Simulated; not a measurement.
# CH12OSi4: molecular dynamics, part 2 of 3

Purpose: to follow the molecule's vibrations and see whether its bonds hold. The start is relaxed first. Runs: 131 steps of 0.25 fs under a Langevin thermostat at 400 K; 159 steps of 0.5 fs under a Langevin thermostat at 500 K; 166 steps of 1 fs at constant energy, with velocities drawn for 1000 K. SMILES of the start: CO[Si]([SiH3])([SiH3])[SiH3].

RKS BHLYP/6-31G.

### 7 Snapshots as a file

Extended XYZ, with forces in eV/Å:

```xyz
18
time_fs=5.5 T=275 dE=0.3262
Si   -0.017   -0.093   -0.044   -0.533    0.479    0.057
O     0.048   -0.270    1.675   -0.118   -0.291    0.259
C    -1.034   -0.443    2.589   -0.103    0.697    0.654
H    -1.733   -1.232    2.323    0.330   -0.386   -0.098
H    -0.579   -0.630    3.574   -0.428   -0.024   -0.566
H    -1.663    0.462    2.659    0.462   -0.127   -0.002
Si    2.255    0.071   -0.700   -0.045   -0.259   -0.024
H     3.080   -1.120   -0.263   -0.362    0.043   -0.457
H     2.177    0.274   -2.226    0.422   -0.023    0.815
H     2.901    1.154    0.106   -0.141    0.273   -0.423
Si   -1.205    1.952   -0.563    0.293   -0.566   -0.088
H    -2.625    1.958   -0.214   -0.695   -0.389    0.100
H    -0.762    3.153    0.160    0.561    0.351   -0.029
H    -1.137    2.052   -2.046    0.095    0.292   -0.124
Si   -1.159   -1.940   -1.048    0.778    0.365   -0.129
H    -2.509   -2.213   -0.517   -0.253    0.019    0.029
H    -1.187   -1.618   -2.524   -0.077   -0.306    0.296
H    -0.253   -3.086   -0.724   -0.185   -0.147   -0.269
18
time_fs=11.0 T=190 dE=0.5595
Si   -0.005   -0.106   -0.037   -0.693    0.710   -0.028
O     0.025   -0.245    1.676    0.105   -0.328    0.379
C    -1.054   -0.460    2.587   -0.354   -0.086   -0.851
H    -1.741   -1.260    2.258    0.426    0.252    0.146
H    -0.616   -0.703    3.521    0.251   -0.375    0.741
H    -1.634    0.441    2.713   -0.210    0.326   -0.042
Si    2.284    0.087   -0.720   -0.609   -0.133    1.628
H     3.153   -1.052   -0.376   -0.041   -0.551   -0.269
H     2.144    0.348   -2.128    0.378    0.349   -1.039
H     2.873    1.131    0.164   -0.077    0.429   -0.392
Si   -1.204    1.969   -0.569   -1.119   -0.018    0.334
H    -2.770    1.933   -0.263    1.323   -0.276   -0.313
H    -0.820    3.242    0.197    0.204   -0.562   -0.549
H    -1.071    2.050   -2.077   -0.017    0.352    0.329
Si   -1.176   -1.958   -1.030    0.744    0.015    0.942
H    -2.525   -2.331   -0.473    0.277    0.179   -0.178
H    -1.195   -1.657   -2.466   -0.132   -0.180   -0.461
H    -0.159   -3.023   -0.675   -0.454   -0.104   -0.379
18
time_fs=16.5 T=264 dE=0.3804
Si    0.001   -0.110   -0.029   -0.649    0.941   -0.427
O     0.001   -0.227    1.683    0.724   -0.306    0.134
C    -1.071   -0.469    2.575    0.574    0.367    0.958
H    -1.700   -1.263    2.220   -0.611   -0.182   -0.211
H    -0.637   -0.814    3.533   -0.309    0.438   -0.574
H    -1.619    0.472    2.726   -0.107   -0.571    0.089
Si    2.305    0.102   -0.729   -0.576   -0.275    0.080
H     3.207   -1.098   -0.587   -0.318    0.192    0.010
H     2.232    0.493   -2.179    0.158    0.052    0.220
H     2.787    1.201    0.147    0.213    0.125   -0.138
Si   -1.207    1.987   -0.574    0.909   -1.085   -0.658
H    -2.631    1.811   -0.338   -0.786   -0.156    0.129
H    -0.810    3.223    0.092    0.348    0.428    0.336
H    -1.008    2.143   -2.054   -0.079    0.122    0.060
Si   -1.180   -1.972   -1.000    0.934    0.623   -0.403
H    -2.487   -2.401   -0.511   -0.473   -0.003    0.297
H    -1.236   -1.763   -2.485   -0.049   -0.022    0.142
H    -0.160   -2.993   -0.726    0.095   -0.686   -0.043
18
time_fs=21.8 T=220 dE=0.4638
Si    0.003   -0.104   -0.022   -0.414    0.953   -0.658
O    -0.012   -0.220    1.694    0.779   -0.089   -0.083
C    -1.087   -0.473    2.572   -0.707   -0.892   -0.867
H    -1.761   -1.255    2.149    0.301    0.606    0.400
H    -0.679   -0.849    3.481    0.205   -0.146    0.652
H    -1.650    0.425    2.758   -0.287    0.288    0.113
Si    2.317    0.115   -0.736   -0.534    0.495   -0.972
H     3.170   -1.121   -0.775   -0.103    0.227    0.419
H     2.376    0.629   -2.208   -0.279   -0.323    0.910
H     2.760    1.290    0.088    0.315   -0.392    0.030
Si   -1.200    1.994   -0.584    0.702   -0.957   -0.289
H    -2.632    1.650   -0.373   -0.166    0.325    0.101
H    -0.715    3.245    0.046   -0.128    0.004    0.451
H    -0.968    2.261   -2.027   -0.139   -0.124   -0.283
Si   -1.175   -1.975   -0.978    0.695   -0.551   -0.277
H    -2.516   -2.419   -0.479    0.140    0.242    0.148
H    -1.275   -1.884   -2.475   -0.018    0.252    0.167
H    -0.181   -3.102   -0.765   -0.362    0.083    0.039
18
time_fs=27.2 T=174 dE=0.6203
Si    0.001   -0.091   -0.017   -0.059    0.732   -0.703
O    -0.011   -0.212    1.709    0.255   -0.078    0.037
C    -1.115   -0.487    2.565    0.069    0.725    1.053
H    -1.795   -1.187    2.132   -0.344   -0.748   -0.213
H    -0.728   -0.856    3.526   -0.131   -0.004   -0.636
H    -1.710    0.408    2.799    0.394   -0.050   -0.261
Si    2.318    0.130   -0.749   -0.760    0.594    0.703
H     3.084   -1.112   -0.875    0.338   -0.400    0.499
H     2.454    0.700   -2.076   -0.427    0.271   -0.993
H     2.850    1.287    0.058    0.196   -0.579    0.258
Si   -1.181    1.991   -0.601   -0.247   -0.452    0.221
H    -2.687    1.573   -0.369    1.102    0.804   -0.112
H    -0.636    3.248    0.103   -0.568   -0.752    0.024
H    -0.962    2.350   -2.040   -0.181   -0.271   -0.025
Si   -1.161   -1.985   -0.962    0.327   -1.111    0.498
H    -2.510   -2.389   -0.378    0.453    0.383   -0.062
H    -1.327   -1.947   -2.424   -0.079    0.395   -0.403
H    -0.259   -3.220   -0.789   -0.339    0.541    0.115
18
time_fs=32.8 T=296 dE=0.3086
Si   -0.005   -0.072   -0.017    0.179    0.282   -0.597
O    -0.004   -0.211    1.721   -0.213   -0.091    0.096
C    -1.138   -0.489    2.562   -0.829   -0.041   -0.801
H    -1.850   -1.208    2.092    0.683    0.427    0.399
H    -0.779   -0.874    3.487    0.368   -0.495    0.455
H    -1.713    0.404    2.815    0.197    0.144   -0.342
Si    2.309    0.148   -0.757   -0.270   -0.065   -0.541
H     3.076   -1.144   -0.857   -0.175    0.198    0.198
H     2.416    0.791   -2.140   -0.363   -0.321    0.390
H     2.992    1.135    0.100    0.174    0.032    0.393
Si   -1.159    1.982   -0.619    1.117   -0.663   -0.427
H    -2.548    1.708   -0.391   -1.234    0.011    0.193
H    -0.684    3.111    0.183    0.106    0.343    0.379
H    -0.962    2.353   -2.054    0.005   -0.158    0.023
Si   -1.144   -2.007   -0.942    0.015    0.487   -0.439
H    -2.437   -2.265   -0.276   -0.342    0.144    0.126
H    -1.394   -1.896   -2.431    0.055    0.204    0.346
H    -0.399   -3.252   -0.772    0.528   -0.439    0.149
```

Reading of run 1. Against a set 400 K the second half averages 218 K with a spread of 38 K; 27 meV/atom has gone into potential energy, and a thermostat that acts over some 200 fs has not made it up in 33 fs. The bonds all hold.

### 8 Run 2

159 steps of 0.5 fs under a Langevin thermostat at 500 K, starting from the last frame of an earlier run, with new velocities.

input.yaml

```yaml
crystal:
  periodic: [false, false, false]
  atoms:
    - { symbol: Si, position_ang: [-0.004681, -0.072317, -0.016467] }
    - { symbol: O, position_ang: [-0.003578, -0.210727, 1.720732] }
    - { symbol: C, position_ang: [-1.137603, -0.488782, 2.561853] }
    - { symbol: H, position_ang: [-1.850132, -1.208218, 2.092097] }
    - { symbol: H, position_ang: [-0.778965, -0.874371, 3.486921] }
    - { symbol: H, position_ang: [-1.712624, 0.404227, 2.814672] }
    - { symbol: Si, position_ang: [2.309158, 0.148302, -0.757224] }
    - { symbol: H, position_ang: [3.076501, -1.144139, -0.857396] }
    - { symbol: H, position_ang: [2.415761, 0.791139, -2.13962] }
    - { symbol: H, position_ang: [2.992141, 1.135247, 0.099698] }
    - { symbol: Si, position_ang: [-1.158634, 1.981845, -0.618837] }
    - { symbol: H, position_ang: [-2.547828, 1.708398, -0.391257] }
    - { symbol: H, position_ang: [-0.684243, 3.111258, 0.183022] }
    - { symbol: H, position_ang: [-0.961503, 2.353247, -2.054505] }
    - { symbol: Si, position_ang: [-1.143742, -2.007276, -0.942281] }
    - { symbol: H, position_ang: [-2.436566, -2.264565, -0.275912] }
    - { symbol: H, position_ang: [-1.39402, -1.895754, -2.430622] }
    - { symbol: H, position_ang: [-0.398881, -3.251928, -0.771809] }
basis:
  gaussian: { orbitals: "6-31G" }
hamiltonian:
  xc: { name: BHLYP }
md:
  timestep: 0.5
  n_steps: 159
  ensemble: nvt_langevin
  temperature: 500.0
  initial_velocities: maxwell_boltzmann
  seed: 906438
  friction: 0.005
```

The run is started by

```
dft run input.yaml --threads 2 --pin off --max-ram 3072MiB --backend cpu --events-out ev --progress --plain --runs-dir out
```

The log of the run, shortened:

```text
Warning: RAYON_NUM_THREADS=2 ignored (pool sized by the plan → 2); use --threads N
[...]
Functional definition: BHLYP
[...]
1227 factors; integrals over basis functions are off by at most 1.8e-4 eV
[...]
mean field -34781.45691753 eV, -1278.1949660008 hartree, gradient 6.8e-5 eV, S^2 0.000000; 0 other end points of the search recorded, 0 dependent functions left out
[...]
md step    38: t =    19.00 fs  T =   327.3 K  F+E_penalty+E_count = -34781.00539903 eV  E_kin = 0.761411 eV  (31 SCF iters)
[...]
md step    57: t =    28.50 fs  T =   451.2 K  F+E_penalty+E_count = -34781.22121339 eV  E_kin = 1.049846 eV  (31 SCF iters)
[...]
md step    76: t =    38.00 fs  T =   406.3 K  F+E_penalty+E_count = -34781.12304757 eV  E_kin = 0.945368 eV  (31 SCF iters)
md step    77: t =    38.50 fs  T =   408.7 K  F+E_penalty+E_count = -34781.10475608 eV  E_kin = 0.950956 eV  (31 SCF iters)
```

### 9 The log goes on: dynamics from the last frame of an earlier run

Output, continued, shortened:

```text
md step    78: t =    39.00 fs  T =   394.1 K  F+E_penalty+E_count = -34781.08568302 eV  E_kin = 0.916859 eV  (31 SCF iters)
[...]
md step    98: t =    49.00 fs  T =   292.3 K  F+E_penalty+E_count = -34780.91948733 eV  E_kin = 0.680090 eV  (30 SCF iters)
[...]
md step   118: t =    59.00 fs  T =   368.6 K  F+E_penalty+E_count = -34781.05586405 eV  E_kin = 0.857631 eV  (31 SCF iters)
[...]
Atom 14 at    -1.069424    -1.947364    -0.986422 Å, force     1.654272     0.778433    -0.491588 eV/Å
Atom 15 at    -2.385019    -2.453950    -0.765651 Å, force    -1.378513     0.063929     0.428891 eV/Å
Atom 16 at    -0.898696    -1.584315    -2.429912 Å, force    -0.249784     0.202107    -0.023004 eV/Å
Atom 17 at    -0.249892    -3.137292    -0.907028 Å, force     0.684325    -0.805629     0.238039 eV/Å
Dipole moment:    -0.175732     0.215473     0.064360 e Å
```

It took 24 min on 2 threads of Arm Neoverse N1, shared host; peak memory 0.26 GiB.

### 10 The trajectory

The trajectory, every 8 steps (energies from step 0):

```tsv
time (fs)	T (K)	potential energy change (meV/atom)
0.0	472	0.0
4.0	322	16.1
8.0	257	28.0
12.0	265	27.8
16.0	335	23.2
20.0	362	21.1
24.0	268	34.4
28.0	448	14.0
32.0	458	14.8
36.0	356	21.4
40.0	385	21.7
44.0	326	27.9
48.0	296	31.8
52.0	366	19.5
56.0	382	17.7
60.0	377	20.8
64.0	394	17.9
68.0	338	25.8
72.0	365	24.4
76.0	378	24.4
79.5	270	39.7
```

time (fs), T (K) and a bar:
```
      0.0        472 ############################
      3.5        307 ######
      7.0        300 ######
     10.5        290 ####
     14.0        257 
     17.5        301 ######
     20.5        376 ###############
     24.0        268 #
     27.5        441 ########################
     31.0        487 ##############################
     34.5        359 #############
     38.0        406 ###################
     41.5        397 ##################
     45.0        295 #####
     48.5        299 #####
     52.0        366 ##############
     55.5        394 ##################
     59.0        369 ###############
     62.0        393 ##################
     65.5        373 ###############
     69.0        352 ############
     72.5        363 ##############
     76.0        378 ################
     79.5        270 ##
```

### 11 Snapshots as a file

Extended XYZ, with forces in eV/Å:

```xyz
18
time_fs=13.0 T=250 dE=0.5382
Si    0.067   -0.104   -0.048   -1.370    0.359    0.731
O    -0.014   -0.195    1.681   -0.310   -0.685    0.650
C    -1.150   -0.433    2.580    2.237    3.554   -0.572
H    -1.821   -1.139    2.248   -1.991   -0.904   -1.380
H    -0.770   -0.846    3.451    1.135   -0.638    1.755
H    -1.491    0.600    2.843   -0.642   -1.349   -0.380
Si    2.310    0.163   -0.739   -0.286   -0.274   -0.280
H     3.149   -1.104   -0.759   -0.450    0.314   -0.372
H     1.850    0.734   -2.102    1.002   -0.265    0.484
H     3.126    1.073    0.132   -0.361    0.206   -0.277
Si   -1.188    1.945   -0.607    0.784   -0.588   -0.105
H    -2.634    1.702   -0.512   -0.490   -0.095    0.283
H    -0.772    3.021    0.362   -0.102   -0.032   -0.364
H    -1.011    2.273   -2.061    0.227    0.249    0.187
Si   -1.177   -1.985   -0.943    0.997    0.029    0.085
H    -2.572   -2.285   -0.437    0.447    0.201   -0.107
H    -1.153   -1.631   -2.386   -0.308   -0.231   -0.257
H    -0.239   -3.167   -0.751   -0.522    0.150   -0.083
18
time_fs=26.5 T=396 dE=0.3639
Si    0.068   -0.116   -0.049   -1.130    0.444    1.072
O    -0.020   -0.219    1.702    1.221    0.520   -0.808
C    -1.079   -0.327    2.603   -0.829   -0.456    1.311
H    -1.884   -0.899    2.178   -0.205   -1.183   -0.044
H    -0.655   -0.821    3.530   -0.955    0.830   -1.107
H    -1.671    0.584    2.838    1.352    0.164    0.113
Si    2.284    0.184   -0.744   -0.541    0.751   -1.347
H     2.939   -1.120   -0.974    0.451   -0.061    0.400
H     2.129    0.749   -2.181    0.017   -0.309    0.756
H     2.908    1.317    0.007    0.231   -0.482    0.148
Si   -1.213    1.850   -0.568    0.787    0.951    0.106
H    -2.683    1.710   -0.410   -0.148   -0.185   -0.236
H    -0.852    3.001    0.374   -0.022   -0.541   -0.200
H    -0.786    2.392   -1.918   -0.390   -0.273    0.165
Si   -1.127   -1.947   -0.945   -0.146   -0.588   -0.047
H    -2.608   -1.969   -0.515    0.896   -0.184    0.087
H    -1.226   -1.639   -2.389    0.095   -0.064   -0.377
H    -0.348   -3.274   -0.786   -0.683    0.665    0.008
18
time_fs=40.0 T=385 dE=0.3905
Si    0.000   -0.129    0.010    1.019    0.166   -0.335
O     0.083   -0.225    1.724   -0.752   -0.728    0.895
C    -1.066   -0.235    2.635   -0.017   -1.428    0.348
H    -2.006   -0.826    2.280    1.956    1.136    0.423
H    -0.722   -0.650    3.617   -0.293    0.107   -1.239
H    -1.287    0.790    2.826   -0.709    0.682    0.019
Si    2.224    0.214   -0.765    0.617    0.067    0.278
H     2.998   -1.049   -0.682   -0.083   -0.355   -0.239
H     2.375    0.774   -2.170   -0.270   -0.156    0.458
H     3.014    1.048    0.202   -0.307    0.263   -0.158
Si   -1.225    1.754   -0.514    0.087    1.194   -0.852
H    -2.695    1.527   -0.613   -0.050    0.098    0.275
H    -0.798    2.816    0.491   -0.409   -0.288   -0.343
H    -0.821    2.248   -1.916   -0.111   -0.217    0.676
Si   -1.071   -1.916   -0.969   -1.732   -1.557    0.847
H    -2.504   -1.752   -0.308    0.985   -0.256   -0.700
H    -1.204   -1.724   -2.417   -0.064    0.268   -0.478
H    -0.735   -3.418   -0.801    0.134    1.004    0.125
18
time_fs=53.0 T=374 dE=0.3053
Si   -0.014   -0.140    0.069    1.354    0.067    0.312
O     0.112   -0.272    1.814    0.964    0.327   -1.072
C    -0.994   -0.105    2.671   -2.279   -0.542   -1.829
H    -1.847   -0.715    2.194    0.673    1.319    1.133
H    -0.742   -0.592    3.554    0.276   -0.509    1.739
H    -1.288    0.951    2.858    0.247   -0.830   -0.322
Si    2.204    0.217   -0.736   -0.284    0.052    1.722
H     2.908   -1.077   -0.641    0.273   -0.189   -0.256
H     2.244    0.843   -2.043    0.020    0.165   -0.767
H     2.804    1.149    0.285    0.047   -0.110   -0.303
Si   -1.236    1.706   -0.493   -1.364    1.343    0.077
H    -2.762    1.480   -0.580    0.807    0.008   -0.043
H    -1.076    2.823    0.538    0.072   -0.365   -0.460
H    -0.745    2.169   -1.836   -0.125    0.041    0.150
Si   -1.043   -1.905   -0.991   -1.073   -0.942    1.441
H    -2.450   -1.794   -0.382    0.432   -0.319   -0.425
H    -1.164   -1.577   -2.404    0.086   -0.049   -0.707
H    -0.508   -3.289   -0.648   -0.126    0.534   -0.391
18
time_fs=66.0 T=395 dE=0.3177
Si    0.038   -0.131    0.135   -0.700   -0.059   -0.580
O     0.155   -0.312    1.840   -1.089   -0.487    1.110
C    -0.980   -0.085    2.747    0.804    2.918   -1.270
H    -1.940   -0.431    2.441   -0.327   -1.560   -0.298
H    -0.685   -0.341    3.735    0.054   -0.472    0.430
H    -1.194    1.011    2.697    0.571   -0.532    0.546
Si    2.167    0.239   -0.674    0.810   -0.205    0.775
H     2.996   -0.962   -0.972    0.086   -0.123    0.489
H     2.138    0.851   -1.958   -0.423    0.736   -1.403
H     2.807    1.284    0.191    0.128   -0.361    0.098
Si   -1.293    1.705   -0.481   -0.904    0.165    0.498
H    -2.768    1.225   -0.572    0.859    0.444    0.007
H    -1.179    2.870    0.464   -0.142   -0.150   -0.098
H    -0.813    2.173   -1.792   -0.035    0.070   -0.415
Si   -1.063   -1.908   -0.984    0.791   -0.511    0.193
H    -2.491   -2.146   -0.708   -0.228   -0.058    0.332
H    -0.977   -1.700   -2.433    0.048    0.364   -0.558
H    -0.198   -3.112   -0.775   -0.301   -0.179    0.143
18
time_fs=79.5 T=270 dE=0.7154
Si    0.068   -0.134    0.193   -1.476   -0.372    0.352
O     0.137   -0.404    1.919    0.500    0.831   -0.617
C    -0.937   -0.001    2.782    2.714   -1.353    2.563
H    -1.669   -0.701    2.572   -2.758   -0.158   -0.598
H    -0.641   -0.344    3.814    0.046    0.707   -0.932
H    -1.082    1.063    2.850   -0.677    0.103   -0.566
Si    2.163    0.273   -0.638    1.554   -0.725    1.392
H     3.118   -0.902   -0.741   -0.547    0.180   -0.347
H     1.750    0.897   -1.848    0.151    0.565   -1.472
H     2.981    1.194    0.230   -0.435    0.134   -0.162
Si   -1.376    1.709   -0.470   -0.938   -0.889    0.206
H    -2.811    1.120   -0.627    0.855    0.397    0.239
H    -1.446    2.884    0.432    0.058    0.142    0.067
H    -1.012    2.110   -1.839    0.242    0.201   -0.278
Si   -1.069   -1.947   -0.986    1.654    0.778   -0.492
H    -2.385   -2.454   -0.766   -1.379    0.064    0.429
H    -0.899   -1.584   -2.430   -0.250    0.202   -0.023
H    -0.250   -3.137   -0.907    0.684   -0.806    0.238
```

On run 2: Against a set 500 K the second half averages 353 K with a spread of 40 K; 24 meV/atom has gone into potential energy, and a thermostat that acts over some 200 fs has not made it up in 80 fs. The bonds all hold.

### 12 Run 3

166 steps of 1 fs at constant energy, with velocities drawn for 1000 K, from the relaxed start.

input.yaml

```yaml
crystal:
  periodic: [false, false, false]
  atoms:
    - { symbol: Si, position_ang: [-0.035434, -0.073531, -0.043391] }
    - { symbol: O, position_ang: [0.070223, -0.300856, 1.677965] }
    - { symbol: C, position_ang: [-1.019071, -0.414806, 2.596002] }
    - { symbol: H, position_ang: [-1.650849, -1.271081, 2.362738] }
    - { symbol: H, position_ang: [-0.594961, -0.550461, 3.582879] }
    - { symbol: H, position_ang: [-1.635382, 0.483652, 2.597654] }
    - { symbol: Si, position_ang: [2.232785, 0.052171, -0.68173] }
    - { symbol: H, position_ang: [2.946928, -1.195535, -0.286794] }
    - { symbol: H, position_ang: [2.324097, 0.206953, -2.166002] }
    - { symbol: H, position_ang: [2.888711, 1.227215, -0.039492] }
    - { symbol: Si, position_ang: [-1.203102, 1.933992, -0.55926] }
    - { symbol: H, position_ang: [-2.628287, 1.870702, -0.114554] }
    - { symbol: H, position_ang: [-0.553919, 3.114771, 0.082162] }
    - { symbol: H, position_ang: [-1.18672, 2.125328, -2.041404] }
    - { symbol: Si, position_ang: [-1.135378, -1.916836, -1.069487] }
    - { symbol: H, position_ang: [-2.526098, -2.085398, -0.550208] }
    - { symbol: H, position_ang: [-1.215066, -1.66378, -2.539814] }
    - { symbol: H, position_ang: [-0.383979, -3.186398, -0.844165] }
basis:
  gaussian: { orbitals: "6-31G" }
hamiltonian:
  xc: { name: BHLYP }
md:
  timestep: 1.0
  n_steps: 166
  ensemble: nve
  temperature: 1000.0
  initial_velocities: maxwell_boltzmann
  seed: 882856
```

The run is started by

```
dft run input.yaml --threads 2 --pin off --max-ram 3072MiB --backend cpu --events-out ev --progress --plain --runs-dir out
```

The log of the run, shortened:

```text
Warning: RAYON_NUM_THREADS=2 ignored (pool sized by the plan → 2); use --threads N
[...]
Functional definition: BHLYP
[...]
1228 factors; integrals over basis functions are off by at most 1.7e-4 eV
[...]
mean field -34781.76548743 eV, -1278.2063057355 hartree, gradient 6.2e-5 eV, S^2 0.000000; 0 other end points of the search recorded, 0 dependent functions left out
[...]
md step    60: t =    60.00 fs  T =   502.0 K  F+E_penalty+E_count = -34780.70333931 eV  E_kin = 1.038248 eV  conserved = -34779.66509111 eV  (30 SCF iters)
[...]
md step    80: t =    80.00 fs  T =   307.2 K  F+E_penalty+E_count = -34780.28173538 eV  E_kin = 0.635254 eV  conserved = -34779.64648187 eV  (27 SCF iters)
md step    81: t =    81.00 fs  T =   406.8 K  F+E_penalty+E_count = -34780.50392072 eV  E_kin = 0.841237 eV  conserved = -34779.66268372 eV  (28 SCF iters)
```

### 13 The output, continued: dynamics from the start

The log, continued, shortened:

```text
md step    82: t =    82.00 fs  T =   540.1 K  F+E_penalty+E_count = -34780.79614755 eV  E_kin = 1.116938 eV  conserved = -34779.67920947 eV  (27 SCF iters)
[...]
md step   103: t =   103.00 fs  T =   379.3 K  F+E_penalty+E_count = -34780.44647255 eV  E_kin = 0.784495 eV  conserved = -34779.66197721 eV  (28 SCF iters)
[...]
Atom 14 at    -1.203176    -1.918900    -1.031273 Å, force     0.425789     0.394674    -0.396755 eV/Å
Atom 15 at    -2.527283    -2.271456    -0.536093 Å, force    -0.746332     0.223880     0.338879 eV/Å
Atom 16 at    -1.354219    -1.777890    -2.539167 Å, force     0.377578    -0.356183     0.475109 eV/Å
Atom 17 at    -0.367529    -2.999548    -0.425037 Å, force     0.207979    -0.174493    -0.573762 eV/Å
Dipole moment:    -0.247704    -0.272373     0.004687 e Å
```

Wall time 25 min (2 threads of Arm Neoverse N1, shared host); peak memory 0.26 GiB.

(Part 2 of 3 ends here.)
